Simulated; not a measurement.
# Hf2TiO6: a trial structure relaxed

Where does this trial cell of Hf2TiO6 go when cell and atoms are let free?

Program: an electronic-structure code. Level of theory: DFT PBE, scalar-relativistic, plane waves, PAW. These are calculated values, not measurements.

## Step 1: Starting point

It takes space group P-3m1 (No. 164, trigonal). Conventional cell: a = 3.705 Å, b = 3.705 Å, c = 9.076 Å, α = 90.00°, β = 90.00°, γ = 120.00°. Hf (site symmetry 3m) has 8 O at 2.27 Å as nearest neighbours. Ti (site symmetry -3m) is surrounded by 8 O at 2.27 Å. O (site symmetry 3m) is surrounded by 3 Ti at 2.27 Å and 1 Hf at 2.27 Å. O (site symmetry 3m) has 4 Hf at 2.27 Å as nearest neighbours. Around O (site symmetry 3m) lie 3 Hf at 2.27 Å and 1 Ti at 2.27 Å.

Structure file:

```
CELL_PARAMETERS angstrom
3.70539 0.00000 0.00000
-1.85270 3.20896 0.00000
0.00000 0.00000 9.07632
ATOMIC_POSITIONS crystal
Hf 0.33333 0.66667 0.66667
Hf 0.66667 0.33333 0.33333
Ti 0.00000 0.00000 0.00000
O 0.33333 0.66667 0.91667
O 0.66667 0.33333 0.58333
O 0.00000 0.00000 0.25000
O 0.00000 0.00000 0.75000
O 0.33333 0.66667 0.41667
O 0.66667 0.33333 0.08333
```

The start is an ordering of an alloy on its end members' structure types: elements ordered on the sites of the HfO2 type, Hf/Ti on Hf (P-3m1, No. 164).

## Step 2: A first look at the guess

Input file input.yaml:

```yaml
crystal:
  lattice:
    - [3.70539311, 0.0, 0.0]
    - [-1.85269656, 3.20896457, 0.0]
    - [0.0, 0.0, 9.07632242]
  atoms:
    - { symbol: Hf, position: [0.33333333, 0.66666667, 0.66666667] }
    - { symbol: Hf, position: [0.66666667, 0.33333333, 0.33333333] }
    - { symbol: Ti, position: [0.0, 0.0, 0.0], spin: 1.0 }
    - { symbol: O, position: [0.33333333, 0.66666667, 0.91666667] }
    - { symbol: O, position: [0.66666667, 0.33333333, 0.58333333] }
    - { symbol: O, position: [0.0, 0.0, 0.25] }
    - { symbol: O, position: [0.0, 0.0, 0.75] }
    - { symbol: O, position: [0.33333333, 0.66666667, 0.41666667] }
    - { symbol: O, position: [0.66666667, 0.33333333, 0.08333333] }
basis:
  ecutwfc: 420
kpoints:
  mp_grid: { grid: [6, 6, 2] }
hamiltonian:
  xc: pbe
scf:
  occupations: { method: gaussian, width: 0.1 }
  lower_state_search: "off"
output:
  forces: true
  stress: true
  eigenvalues: true
  populations: true
magnetization:
  spin_polarized: true
```

Launch:

```sh
dft run input.yaml --threads 1 --pin off --max-ram 2560MiB --backend cpu --events-out ev --progress --plain --runs-dir out
```

The program printed (excerpt; [...] marks lines left out):

```text
Warning: RAYON_NUM_THREADS=1 ignored (pool sized by the plan → 1); use --threads N
[...]
Pseudopotentials: kind: paw
Pseudopotential: Hf, paw, valence charge 26, recommended cutoff 420 eV (normal), Hf.paw
Pseudopotential: Ti, paw, valence charge 12, recommended cutoff 420 eV (normal), Ti.paw
Pseudopotential: O, paw, valence charge 6, recommended cutoff 420 eV (normal), O.paw
Functional definition: PBE
[...]
Crystal: 9 atoms, lattice volume = 107.922 Å³
Basis set: ecut = 420 eV, 2119 PW (Γ), exchange–correlation on 50×50×128 points (8 copies of the dense FFT grid, shifted against one another)
Bands: 61, of which v1, the nominal top of the filled ones, is band 50 counted from 1 (49 counted from 0)
Symmetry: 12 space group operations
Space group: P-3m1 (ITA 164), of the structure as read, at distance tolerance 4.8e-5 Å
[...]
WARN: the starting moments were not kept: the SCF closed with an absolute magnetisation of 1.4e-5 μB, where they sum to 1 μB in size (1 site). That is at most 0.1 of that sum. Measured as dr2_m measures the in/out step, that magnetisation stands 4.5e-11 eV from none, at or under the [...]
  atom   4  O      0.00000000    -0.00000000     0.53317643
  atom   5  O     -0.00000000     0.00000000    -0.02813502
  atom   6  O     -0.00000000     0.00000000    -0.44374237
  atom   7  O      0.00000000    -0.00000000     0.44374237
  atom   8  O      0.00000000    -0.00000000     0.02813502
[...]
--- Stress (GPa, compression-positive) ---
      -23.336892      -0.000000      -0.000000
       -0.000000     -23.336892       0.000000
       -0.000000       0.000000     -23.377845
  P = ⅓ Tr σ = -23.3505 GPa (-233.505 kbar)
--- Band table (eV; the first three rows and the last of 28) ---
[...]
--- Löwdin populations: 9 sites ---
  site symbol       q [e]    m [muB]
     0     Hf     24.4714    -0.0000
     1     Hf     24.4714    -0.0000
     2     Ti     10.5165    -0.0000
     3      O      6.6972     0.0000
     4      O      6.7148     0.0000
     5      O      6.7070     0.0000
     6      O      6.7070     0.0000
     7      O      6.7148     0.0000
     8      O      6.6972     0.0000
  spilling = 0.003026 (of n_electrons = 100.000000)
```

Wall time 54 s (1 thread of Arm Neoverse N1, shared host); peak memory 0.47 GiB.

Per atom:

```csv
atom,Löwdin electrons
Hf1,24.47
Hf2,24.47
Ti3,10.52
O4,6.70
O5,6.71
O6,6.71
O7,6.71
O8,6.71
O9,6.70
```

The Löwdin counts miss 0.30 of the 100 electrons, which the atomic orbitals do not span, so they are no charges.

The probe gives pressure -23.4 GPa, largest force 0.53 eV/Å, gap on this mesh 1.24 eV. A cheap, loose relaxation comes first.

[end of part 1 of 4]
